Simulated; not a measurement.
# NbRe2: from a guess to a relaxed structure, part 2 of 2

Where does this trial cell of NbRe2 go when cell and atoms are let free?

DFT PBE, scalar-relativistic, plane waves, PAW.

**5. Full relaxation**

The end of the coarse run is made exact in the group found at a tolerance of 0.06 Å and reduced to its primitive cell.

File input.yaml:

```yaml
crystal:
  lattice:
    - [0.0, 3.0459304867, 3.0459304867]
    - [3.0459304867, 0.0, 3.0459304867]
    - [3.0459304867, 3.0459304867, 0.0]
  atoms:
    - { symbol: Nb, position: [0.0, 0.0, 0.0] }
    - { symbol: Re, position: [0.25, 0.25, 0.25] }
    - { symbol: Re, position: [0.75, 0.75, 0.75] }
basis:
  ecutwfc: 420
kpoints:
  mp_grid: { grid: [14, 14, 14] }
hamiltonian:
  xc: pbe
scf:
  occupations: { method: gaussian, width: 0.1 }
output:
  forces: true
  stress: true
  eigenvalues: true
  write_density: true
  write_potential: true
  elf: true
  volumetric_format: npy
relax:
  adjacent_minimum: "off"
  f_tol: 0.01
  max_steps: 80
  cell: { stress_tol: 0.05 }
```

On the command line:

```sh
> dft run input.yaml --threads 1 --pin off --max-ram 2048MiB --backend cpu --events-out ev --progress --plain --runs-dir out
```

The log of the run:

```text
Warning: RAYON_NUM_THREADS=1 ignored (pool sized by the plan → 1); use --threads N
Engine: dft, aarch64-unknown-linux-gnu
Pseudopotentials: kind: paw
Pseudopotential: Nb, paw, valence charge 13, recommended cutoff 420 eV (normal), Nb.paw
Pseudopotential: Re, paw, valence charge 15, recommended cutoff 420 eV (normal), Re.paw
Functional definition: PBE
  parameter kappa = 0.804
  parameter beta = 0.06672455060314922
  exchange = pbe_x(kappa = kappa, mu = beta*pi^2/3)
  correlation = pbe_c(beta = beta)
Crystal: 3 atoms, lattice volume = 56.518 Å³
Basis set: ecut = 420 eV, 1067 PW (Γ), exchange–correlation on 60×60×60 points (8 copies of the dense FFT grid, shifted against one another)
Bands: 26, of which v1, the nominal top of the filled ones, is band 22 counted from 1 (21 counted from 0)
Symmetry: 48 space group operations
Space group: Fm-3m (ITA 225), of the structure as read, at distance tolerance 3.8e-5 Å
k-points: 104 of 2744
Non-local potential: Nb, projectors of the file, l = 0: 3, l = 1: 2, l = 2: 2, l = 3: 1
Non-local potential: Re, projectors of the file, l = 0: 3, l = 1: 2, l = 2: 2, l = 3: 1
PAW form: soft (Blöchl's): semilocal exchange-correlation on the pseudo side does not see the compensation charge
PAW one-centre angular grid: Nb, 590 points (default); XC on 64 Gauss nodes
PAW one-centre angular grid: Re, 590 points (default); XC on 64 Gauss nodes
Initial density: superposition of atomic densities (neutral atoms: chi_scale 0, normalization atom), corrected by the library's trained network
Initial wavefunctions: pseudopotential atomic-orbital guess
Functional: x = pbe(κ = 0.804, μ = 0.2195149727645171), c = pbe(β = 0.06672455060314922)
SCF iter   1: F=—  HF=-26285.301256 eV  |F-HF|=—  |Δ(HF+E_count)|=         —  Δρ=7.53e-3  dr2=4.16e-2  ethr=1.77e-3  ⟨swp⟩=5.4  Hψ=10315  notcnv=0
preconditioner: auto → Kerker (q_TF=auto, 2.607 Å⁻¹)  [metal: Δε(μ)=0.002 eV  Ē_g=4.181 eV  σ=0.100 eV  W_gap=0.01  n_scr=14 (ndim 8)  ℏωp=21.5 eV  f_vac=0.007  D(μ)=4.87/eV (n_scr^D=58)]
SCF iter   2: F=—  HF=-26285.297423 eV  |F-HF|=—  |Δ(HF+E_count)|=   3.83e-3  Δρ=3.69e-3  dr2=8.52e-3  ethr=9.69e-5  ⟨swp⟩=1.4  Hψ=3613  notcnv=0
SCF iter   3: F=—  HF=-26285.296600 eV  |F-HF|=—  |Δ(HF+E_count)|=   8.23e-4  Δρ=5.66e-4  dr2=1.20e-4  ethr=1.98e-5  ⟨swp⟩=2.0  Hψ=3435  notcnv=0
SCF iter   4: F=—  HF=-26285.296613 eV  |F-HF|=—  |Δ(HF+E_count)|=   1.24e-5  Δρ=1.01e-4  dr2=9.44e-6  ethr=2.79e-7  ⟨swp⟩=2.1  Hψ=3692  notcnv=0
SCF iter   5: F=—  HF=-26285.296607 eV  |F-HF|=—  |Δ(HF+E_count)|=   5.92e-6  Δρ=3.28e-5  dr2=1.23e-6  ethr=2.19e-8  ⟨swp⟩=2.3  Hψ=3764  notcnv=0
SCF iter   6: F=—  HF=-26285.296607 eV  |F-HF|=—  |Δ(HF+E_count)|=   8.10e-8  Δρ=1.28e-5  dr2=1.42e-7  ethr=2.87e-9  ⟨swp⟩=2.0  Hψ=3403  notcnv=0
SCF iter   7: F=-26285.296607 eV  HF=-26285.296607 eV  |F-HF|=5.85e-9  |Δ(HF+E_count)|=   1.01e-7  Δρ=3.00e-6  dr2=6.13e-9  ethr=2.33e-10  ⟨swp⟩=9.5  Hψ=16317  notcnv=0
SCF 1 converged in 7 iterations: F = -26285.296607 eV  dr2 = 6.13e-9
relax step   1: F+E_penalty+E_count = -26285.29660680 eV  Δ(F+E_penalty+E_count) = +0.000e0 eV  max|allowed force component| = 2.467e-17 eV/Å  Δτ_max = 0.0000 Å  P = +0.188 GPa  Ω = 56.518 Å³  (7 SCF iters, dr2 threshold 1.00e-7 eV, accepted)
Crystal: 3 atoms, lattice volume = 56.666 Å³
Initial density: handed on by an earlier stage of this run
Initial wavefunctions: those handed on with the density
iter 1 solved again at ethr=4.90e-8 eV; its pass at ethr=3.10e-3 eV (dr2=2.11e-5 eV) is discarded
SCF iter   1: F=—  HF=-26285.296470 eV  |F-HF|=—  |Δ(HF+E_count)|=         —  Δρ=1.59e-4  dr2=2.10e-5  ethr=4.90e-8  ⟨swp⟩=2.0  Hψ=13537  notcnv=0
preconditioner: auto → Kerker (q_TF=auto, 2.606 Å⁻¹)  [metal: Δε(μ)=0.006 eV  Ē_g=4.167 eV  σ=0.100 eV  W_gap=0.04  n_scr=14 (ndim 8)  ℏωp=21.5 eV  f_vac=0.003  D(μ)=4.82/eV (n_scr^D=58)]
SCF iter   2: F=—  HF=-26285.296463 eV  |F-HF|=—  |Δ(HF+E_count)|=   6.80e-6  Δρ=7.76e-5  dr2=4.92e-6  ethr=4.89e-8  ⟨swp⟩=1.6  Hψ=2787  notcnv=0
SCF iter   3: F=—  HF=-26285.296462 eV  |F-HF|=—  |Δ(HF+E_count)|=   4.76e-7  Δρ=2.07e-5  dr2=4.76e-7  ethr=1.14e-8  ⟨swp⟩=2.0  Hψ=3503  notcnv=0
iter 4 did not close the SCF: its close was put off for the readings that it lacked (scf_convergence_deferred on its scf_iter line)
SCF iter   4: F=-26285.296462 eV  HF=-26285.296462 eV  |F-HF|=5.54e-9  |Δ(HF+E_count)|=   1.70e-8  Δρ=6.45e-6  dr2=4.30e-8  ethr=1.11e-9  ⟨swp⟩=2.0  Hψ=3623  notcnv=0
iter 5 did not close the SCF: its close was put off for the readings that it lacked (scf_convergence_deferred on its scf_iter line)
SCF iter   5: F=-26285.296462 eV  HF=-26285.296462 eV  |F-HF|=6.91e-11  |Δ(HF+E_count)|=   8.49e-9  Δρ=2.21e-6  dr2=3.52e-9  ethr=9.99e-11  ⟨swp⟩=2.0  Hψ=3663  notcnv=0
SCF iter   6: F=-26285.296462 eV  HF=-26285.296462 eV  |F-HF|=1.60e-10  |Δ(HF+E_count)|=   1.42e-9  Δρ=5.33e-7  dr2=1.40e-10  ethr=8.18e-12  ⟨swp⟩=5.0  Hψ=14078  notcnv=0
SCF 2 converged in 6 iterations: F = -26285.296462 eV  dr2 = 1.40e-10
relax step   2: F+E_penalty+E_count = -26285.29646229 eV  Δ(F+E_penalty+E_count) = +1.445e-4 eV  max|allowed force component| = 1.049e-16 eV/Å  Δτ_max = 0.0000 Å  P = -0.319 GPa  Ω = 56.666 Å³  energy of the carried Pulay correction = -8.331e-5 eV  (6 SCF iters, dr2 threshold 8.80e-8 eV, rejected (line search))
Crystal: 3 atoms, lattice volume = 56.573 Å³
iter 1 solved again at ethr=1.93e-8 eV; its pass at ethr=3.10e-3 eV (dr2=8.28e-6 eV) is discarded
SCF iter   1: F=—  HF=-26285.296614 eV  |F-HF|=—  |Δ(HF+E_count)|=         —  Δρ=9.95e-5  dr2=8.17e-6  ethr=1.93e-8  ⟨swp⟩=2.0  Hψ=13534  notcnv=0
preconditioner: auto → Kerker (q_TF=auto, 2.606 Å⁻¹)  [metal: Δε(μ)=0.007 eV  Ē_g=4.175 eV  σ=0.100 eV  W_gap=0.04  n_scr=14 (ndim 8)  ℏωp=21.5 eV  f_vac=0.003  D(μ)=4.81/eV (n_scr^D=58)]
SCF iter   2: F=—  HF=-26285.296607 eV  |F-HF|=—  |Δ(HF+E_count)|=   6.85e-6  Δρ=4.88e-5  dr2=1.93e-6  ethr=1.90e-8  ⟨swp⟩=1.6  Hψ=2787  notcnv=0
SCF iter   3: F=—  HF=-26285.296608 eV  |F-HF|=—  |Δ(HF+E_count)|=   5.96e-7  Δρ=1.32e-5  dr2=1.95e-7  ethr=4.49e-9  ⟨swp⟩=2.0  Hψ=3501  notcnv=0
SCF iter   4: F=—  HF=-26285.296608 eV  |F-HF|=—  |Δ(HF+E_count)|=   3.33e-9  Δρ=4.07e-6  dr2=1.68e-8  ethr=4.54e-10  ⟨swp⟩=2.0  Hψ=3625  notcnv=0
SCF iter   5: F=—  HF=-26285.296608 eV  |F-HF|=—  |Δ(HF+E_count)|=   3.58e-9  Δρ=1.37e-6  dr2=1.32e-9  ethr=3.91e-11  ⟨swp⟩=2.0  Hψ=3663  notcnv=0
SCF iter   6: F=—  HF=-26285.296608 eV  |F-HF|=—  |Δ(HF+E_count)|=  5.35e-10  Δρ=3.32e-7  dr2=5.50e-11  ethr=3.06e-12  ⟨swp⟩=2.0  Hψ=3651  notcnv=0
SCF iter   7: F=-26285.296608 eV  HF=-26285.296608 eV  |F-HF|=3.64e-12  |Δ(HF+E_count)|=  6.55e-11  Δρ=5.55e-8  dr2=1.55e-12  ethr=1.00e-12  ⟨swp⟩=5.8  Hψ=11230  notcnv=0
SCF 3 converged in 7 iterations: F = -26285.296608 eV  dr2 = 1.55e-12
relax step   3: F+E_penalty+E_count = -26285.29660778 eV  Δ(F+E_penalty+E_count) = -9.761e-7 eV  max|allowed force component| = 1.311e-16 eV/Å  Δτ_max = 0.0000 Å  P = -0.001 GPa  Ω = 56.573 Å³  energy of the carried Pulay correction = -3.081e-5 eV  (7 SCF iters, accepted)
Initial wavefunctions: pseudopotential atomic-orbital guess (no wavefunctions were taken with the density)
iter 1 solved again at ethr=8.80e-8 eV; its pass at ethr=3.10e-3 eV (dr2=3.78e-5 eV) is discarded
SCF iter   1: F=—  HF=-26285.296637 eV  |F-HF|=—  |Δ(HF+E_count)|=         —  Δρ=2.38e-6  dr2=8.72e-10  ethr=8.80e-8  ⟨swp⟩=3.9  Hψ=18247  notcnv=0
eigensolver tolerance schedule: the retry pair's looser diagonalisation over-reported the residual by 43360.59 of it (diagonalisation noise at an unbounded share of the residual, at the tolerance the schedule requests for it); recorded, not acted on — ethr = c·dr2/N_el stays at c = 1.0e-1
SCF iter   2: F=—  HF=-26285.296631 eV  |F-HF|=—  |Δ(HF+E_count)|=   6.00e-6  Δρ=1.26e-6  dr2=1.68e-10  ethr=2.03e-12  ⟨swp⟩=3.5  Hψ=7086  notcnv=0
iter 3 did not close the SCF: its close was put off for the readings that it lacked (scf_convergence_deferred on its scf_iter line)
SCF iter   3: F=-26285.296631 eV  HF=-26285.296631 eV  |F-HF|=7.28e-12  |Δ(HF+E_count)|=  1.46e-11  Δρ=5.48e-7  dr2=2.81e-11  ethr=1.00e-12  ⟨swp⟩=1.0  Hψ=2704  notcnv=0
iter 4 did not close the SCF: its close was put off for the readings that it lacked (scf_convergence_deferred on its scf_iter line)
SCF iter   4: F=-26285.296631 eV  HF=-26285.296631 eV  |F-HF|=0.00e0  |Δ(HF+E_count)|=  7.28e-12  Δρ=3.07e-8  dr2=4.30e-13  ethr=1.00e-12  ⟨swp⟩=1.0  Hψ=2704  notcnv=0
iter 5 did not close the SCF: its close was put off for the readings that it lacked (scf_convergence_deferred on its scf_iter line)
SCF iter   5: F=-26285.296631 eV  HF=-26285.296631 eV  |F-HF|=1.09e-11  |Δ(HF+E_count)|=    0.00e0  Δρ=7.86e-9  dr2=6.44e-14  ethr=1.00e-12  ⟨swp⟩=1.0  Hψ=2704  notcnv=0
iter 6 did not close the SCF: its close was put off for the readings that it lacked (scf_convergence_deferred on its scf_iter line)
SCF iter   6: F=-26285.296631 eV  HF=-26285.296631 eV  |F-HF|=0.00e0  |Δ(HF+E_count)|=  7.28e-12  Δρ=3.52e-9  dr2=1.40e-14  ethr=1.00e-12  ⟨swp⟩=1.0  Hψ=2704  notcnv=0
SCF iter   7: F=-26285.296631 eV  HF=-26285.296631 eV  |F-HF|=0.00e0  |Δ(HF+E_count)|=  7.28e-12  Δρ=1.68e-9  dr2=2.55e-15  ethr=1.00e-12  ⟨swp⟩=2.6  Hψ=7854  notcnv=0
SCF 4 converged in 7 iterations: F = -26285.296631 eV  dr2 = 2.55e-15
relax step   4: F+E_penalty+E_count = -26285.29663118 eV  Δ(F+E_penalty+E_count) = -2.340e-5 eV  max|allowed force component| = 4.780e-17 eV/Å  Δτ_max = 0.0000 Å  P = -0.001 GPa  Ω = 56.573 Å³  stress off target by 5.39e-4 GPa  SCF on the basis re-selected at this cell (its energy is not comparable with the rows above)  (7 SCF iters)
basis re-selected at this cell: Δ(F+E_penalty+E_count) = -2.340e-5 eV, ΔP = +0.000 GPa vs the last step (what re-selecting the basis moved, of the pressure what is left beyond the Pulay correction that the steps carried, after the strain that the cell walked since its last selection, with what the two solves' SCF thresholds leave and, on support functions, any second-order correction that the steps lacked; it is no measure of the basis error at this ecutwfc). This SCF's stress stands 5.39e-4 GPa from its target on what of the cell is left free (relax.cell.stress_tol is 5.00e-2 GPa) and its largest allowed force component is 4.78e-17 eV/Å (relax.f_tol is 1.00e-2 eV/Å): within both
SCF converged after 7 iterations
Free energy (F): -26285.296631 eV
Harris-Foulkes:  -26285.296631 eV  (|F-HF|=0.00e0)
Internal energy: -26285.272591 eV  (E = F + TS)
E sigma→0 (E₀):  -26285.284611 eV
Entropy (-TS):   -0.024040 eV (-8.013 meV/atom)
Fermi energy:    17.314641 eV
--- Per-component energies (eV) ---
  E_band       = -404.147835
  E_kinetic    = 1472.736689
  E_local      = -2986.823576  (includes V_loc(G=0)·N_el)
  E_nonlocal   = 223.123689
  E_hartree    = 1049.666050
  E_xc         = -979.488403
  E_vxc        = -816.030596  (∫ρ·V_xc dr)
  E_paw        = -20392.947028  (= ΣΔE_a)
  E_vpaw       = -396.485989  (= ΣTr[D̂ρ^β])
  E_aug_tail   = -0.000149  (compensation charges beyond the density's cutoff)
  E_ewald      = -4671.539862
  E_smearing   = -0.024040  (= −TS)
  E_closure    = 0.000000  (closes the sum)
  Σ components = -26285.296631   (vs F -26285.296631, Δ=0.00e0)
--- Forces (eV/Å), atoms counted from 1 ---
  atom   1  Nb     0.00000000     0.00000000    -0.00000000
  atom   2  Re     0.00000000     0.00000000     0.00000000
  atom   3  Re    -0.00000000    -0.00000000     0.00000000
  max |Σ_I F_I| component: 4.16e-17 eV/Å
--- Stress (GPa, compression-positive) ---
       -0.000539       0.000000       0.000000
        0.000000      -0.000539       0.000000
        0.000000       0.000000      -0.000539
  P = ⅓ Tr σ = -0.0005 GPa (-0.005 kbar)
--- Band table (eV; the first three rows and the last of 104) ---
  k-point 0: bands = ["-62.1774", "-62.1478", "-36.6742", "-24.1616", "-24.1616", "-24.1616", "-23.9815", "-23.9815", "-23.9815", "-12.8774", "-12.8774", "-12.8774", "10.1321", "13.1146", "13.1146", "15.0899", "15.0899", "15.0899", "16.0843", "16.0843", "16.0843", "19.9073", "19.9073", "19.9073", "20.4460", "20.4460"]
  k-point 1: bands = ["-62.1770", "-62.1482", "-36.6746", "-24.1604", "-24.1595", "-24.1595", "-23.9841", "-23.9841", "-23.9824", "-12.8781", "-12.8766", "-12.8766", "10.2215", "13.1591", "13.1591", "14.9699", "15.0957", "15.0957", "16.0836", "16.0836", "16.1897", "19.6391", "19.6482", "19.6482", "20.6396", "20.6396"]
  k-point 2: bands = ["-62.1759", "-62.1493", "-36.6755", "-24.1565", "-24.1536", "-24.1536", "-23.9912", "-23.9912", "-23.9852", "-12.8798", "-12.8741", "-12.8741", "10.4839", "13.2915", "13.2915", "14.7483", "15.1024", "15.1024", "16.0923", "16.0923", "16.3386", "19.0123", "19.1787", "19.1787", "20.8693", "20.8693"]
  k-point 103: bands = ["-62.1635", "-62.1613", "-36.6833", "-24.2171", "-24.1759", "-24.1080", "-24.0516", "-23.9441", "-23.9382", "-12.8888", "-12.8710", "-12.8408", "12.9875", "13.1122", "13.6451", "14.6253", "15.3245", "15.5326", "16.1924", "16.4530", "16.6601", "17.0188", "18.0551", "18.8797", "20.3529", "20.6385"]
--- Relaxed structure (3 steps of the walk, 2 accepted, 1 SCFs on fresh bases) ---
  F+E_penalty+E_count = -26285.29663118 eV   max|allowed force component| = 4.780e-17 eV/Å   (the final SCF, on the basis selected at the relaxed cell)
  cell:  # Å, volume = 56.5729 Å³
    - [-2.292917414803016e-34, 3.0469096070566173, 3.0469096070566173]
    - [3.0469096070566173, -6.369215041119487e-34, 3.0469096070566173]
    - [3.0469096070566173, 3.0469096070566173, -1.0190744065791179e-34]
  atoms:
    - { symbol: Nb, position: [2.9963054572765543e-35, -2.502324135108343e-35, -2.2838060085658774e-35] }
    - { symbol: Re, position: [0.25, 0.25, 0.25] }
    - { symbol: Re, position: [0.7500000000000001, 0.7500000000000001, 0.7500000000000001] }
```

Wall time 33 s (1 thread of Arm Neoverse V1, shared host); peak memory 0.42 GiB.

Step by step:

```
step  energy from step 1 (eV/cell)  largest force component (eV/Å)  pressure (GPa)  volume (Å³)
   1                        0.0000                          0.0000            0.19        56.52
   2                        0.0001                          0.0000           -0.32        56.67
   3                        0.0000                          0.0000            0.00        56.57
   4                        0.0000                          0.0000            0.00        56.57
```

Step 1 is the start. Step 4 repeats the geometry before it on a plane-wave basis chosen anew for that cell, so its energy need not be comparable with the rows above. Step 2 was tried and not accepted.

Lengths and angles in the start's conventional setting:

|  | before | after | change |
| --- | --- | --- | --- |
| a (Å) | 6.092 | 6.094 | 0.0 % |
| b (Å) | 6.092 | 6.094 | 0.0 % |
| c (Å) | 6.092 | 6.094 | 0.0 % |
| volume (Å³/atom) | 18.84 | 18.86 | +0.1 % |
| shortest distance (Å) | 2.638 | 2.639 | 0.0 % |
| space group (0.01 Å) | Fm-3m | Fm-3m | same |

The run keeps the 48 symmetry operations of the start, so it could not have lowered the symmetry.

The maps below are laid out on this run's own conventional cell (a, b, c = 6.094, 6.094, 6.094 Å).

Density in a lattice plane of the grid's cell (edges 6.09 and 6.09 Å, at 0.250 of the third edge), which holds Re.

Values in e/Å³, 12 rows by 12 columns:
```
0.19 0.26 0.47 0.71 0.47 0.26 0.19 0.26 0.47 0.71 0.47 0.26
0.27 0.47 2.60 5.05 2.61 0.47 0.27 0.47 2.60 5.06 2.61 0.47
0.31 0.71 5.06 6.53 5.05 0.71 0.31 0.71 5.05 6.53 5.06 0.71
0.27 0.47 2.61 5.06 2.60 0.47 0.27 0.47 2.61 5.05 2.60 0.47
0.19 0.26 0.47 0.71 0.47 0.26 0.19 0.26 0.47 0.71 0.47 0.26
0.16 0.19 0.27 0.31 0.27 0.19 0.16 0.19 0.27 0.31 0.27 0.19
0.19 0.26 0.47 0.71 0.47 0.26 0.19 0.26 0.47 0.71 0.47 0.26
0.27 0.47 2.60 5.06 2.61 0.47 0.27 0.47 2.60 5.05 2.61 0.47
0.31 0.71 5.05 6.53 5.06 0.71 0.31 0.71 5.06 6.53 5.05 0.71
0.27 0.47 2.61 5.05 2.60 0.47 0.27 0.47 2.61 5.06 2.60 0.47
0.19 0.26 0.47 0.71 0.47 0.26 0.19 0.26 0.47 0.71 0.47 0.26
0.16 0.19 0.27 0.31 0.27 0.19 0.16 0.19 0.27 0.31 0.27 0.19
```
Columns run along the first of these edges and rows up along the second, over one cell in 12 and 12 even steps from the bottom left corner. Atoms in the plane (fractional): Re at (0.25, 0.25), Re at (0.75, 0.75), Re at (0.25, 0.75), Re at (0.75, 0.25).

ELF in the same plane.

Ten even steps from '0' (0.19) to '9' (0.69):
```
113332223331113332223331
332112221123332112221123
531268986213531268986213
531599799513531599799513
421696169612421696169612
531599799513531599799513
531268986213531268986213
332112221123332112221123
113332223331113332223331
002455455420002455455420
113332223331113332223331
332112221123332112221123
531268986213531268986213
531599799513531599799513
421696169612421696169612
531599799513531599799513
531268986213531268986213
332112221123332112221123
113332223331113332223331
002455455420002455455420
```
Columns run along the first of these edges and rows up along the second, over one cell in 24 and 20 even steps from the bottom left corner. Atoms in the plane (fractional): Re at (0.25, 0.25), Re at (0.75, 0.75), Re at (0.25, 0.75), Re at (0.75, 0.25).

Both are smooth fields of the valence electrons: close to the nuclei they are not physical.

The highest ELF values outside the cores: 0.49 between the atoms, 1.6 Å from Nb.

**6. Variant: ecutwfc 250 eV, mp_grid.grid [9, 9, 9], xc revpbe**

File input.yaml:

```yaml
crystal:
  lattice:
    - [0.0, 3.0469096071, 3.0469096071]
    - [3.0469096071, 0.0, 3.0469096071]
    - [3.0469096071, 3.0469096071, 0.0]
  atoms:
    - { symbol: Nb, position: [0.0, 0.0, 0.0] }
    - { symbol: Re, position: [0.25, 0.25, 0.25] }
    - { symbol: Re, position: [0.75, 0.75, 0.75] }
basis:
  ecutwfc: "250 eV"
kpoints:
  mp_grid: { grid: [9, 9, 9] }
hamiltonian:
  xc: revpbe
scf:
  occupations: { method: gaussian, width: 0.1 }
output:
  forces: true
  eigenvalues: true
  stress: true
```

On the command line:

```sh
> dft run input.yaml --threads 1 --pin off --max-ram 2048MiB --backend cpu --events-out ev --progress --plain --runs-dir out
```

The log of the run, cut to the lines that bear on the results:

```text
Warning: basis.ecutwfc = 250 eV is below the records' recommended 420 eV, and the density's cutoff is lower with it unless basis.ecutrho_ratio is high enough to keep the records' density cutoff: compare with a run at a higher cutoff
Warning: RAYON_NUM_THREADS=1 ignored (pool sized by the plan → 1); use --threads N
[...]
[... 3 set-up lines as earlier in the session ...]
Functional definition: revPBE
[...]
Crystal: 3 atoms, lattice volume = 56.573 Å³
Basis set: ecut = 250 eV, 531 PW (Γ), exchange–correlation on 48×48×48 points (8 copies of the dense FFT grid, shifted against one another)
Bands: 26, of which v1, the nominal top of the filled ones, is band 22 counted from 1 (21 counted from 0)
[... 2 set-up lines as earlier in the session ...]
k-points: 35 of 729
[...]
SCF iter   1: F=—  HF=-26306.288838 eV  |F-HF|=—  |Δ(HF+E_count)|=         —  Δρ=2.57e-2  dr2=1.20e-1  ethr=1.77e-3  ⟨swp⟩=4.4  Hψ=3272  notcnv=0
[...]
SCF iter   7: F=-26306.258088 eV  HF=-26306.258088 eV  |F-HF|=1.53e-8  |Δ(HF+E_count)|=   5.99e-8  Δρ=3.75e-6  dr2=7.55e-9  ethr=2.33e-10  ⟨swp⟩=5.9  Hψ=3153  notcnv=0
[...]
SCF converged after 7 iterations
Free energy (F): -26306.258088 eV
[...]
E sigma→0 (E₀):  -26306.244278 eV
Entropy (-TS):   -0.027621 eV (-9.207 meV/atom)
Fermi energy:    17.433177 eV
[...]
--- Forces (eV/Å), atoms counted from 1 ---
  atom   1  Nb    -0.00000000     0.00000000     0.00000000
  atom   2  Re     0.00000000     0.00000000    -0.00000000
  atom   3  Re    -0.00000000     0.00000000    -0.00000000
[...]
--- Stress (GPa, compression-positive) ---
        4.341528      -0.000000      -0.000000
       -0.000000       4.341528       0.000000
       -0.000000      -0.000000       4.341528
  P = ⅓ Tr σ = 4.3415 GPa (43.415 kbar)
--- Band table (eV; the first three rows and the last of 35) ---
[... band rows left out ...]
[...]
```

Wall time 2.2 s (1 thread of Arm Neoverse V1, shared host); peak memory 0.29 GiB.

```
    run     ending   energy change  pressure (GPa)  gap (eV)  force (eV/Å)  cycles   time
 step 5  converged               -             0.0      0.00          0.00       -   33 s
variant  converged  not comparable             4.3      0.00          0.00       7  2.2 s
```

After a change of functional the difference of the totals has no physical meaning; the pressure goes from 0.0 to 4.3 GPa. The cutoff and k-point mesh changed too. The cutoff is under what these potentials recommend, as the log warns, so basis error is mixed in.

**7. Results**

The summary covers parts 1 to 2. Changes of volume or cell count from the first structure of part 1.

| quantity | value |
| --- | --- |
| symmetry at the end (tolerance 0.05 Å) | space group Fm-3m (No. 225) |
| conventional cell | a = 6.094 Å, b = 6.094 Å, c = 6.094 Å, α = 90.00°, β = 90.00°, γ = 90.00° |
| volume | 18.86 Å³/atom |
| energy over the elements | +1.05 eV/atom |
| gap on the mesh | none (metal) |

**Reading.** The space group Fm-3m (No. 225) is kept, and the volume per atom grows by 3.9 % from the first guess. The formation energy is positive, so the separate elements lie lower. No finished test with a distortion of lower symmetry is shown, so the end may be a saddle point. The runs treat Re without spin-orbit coupling. Other magnetic orders were not searched.
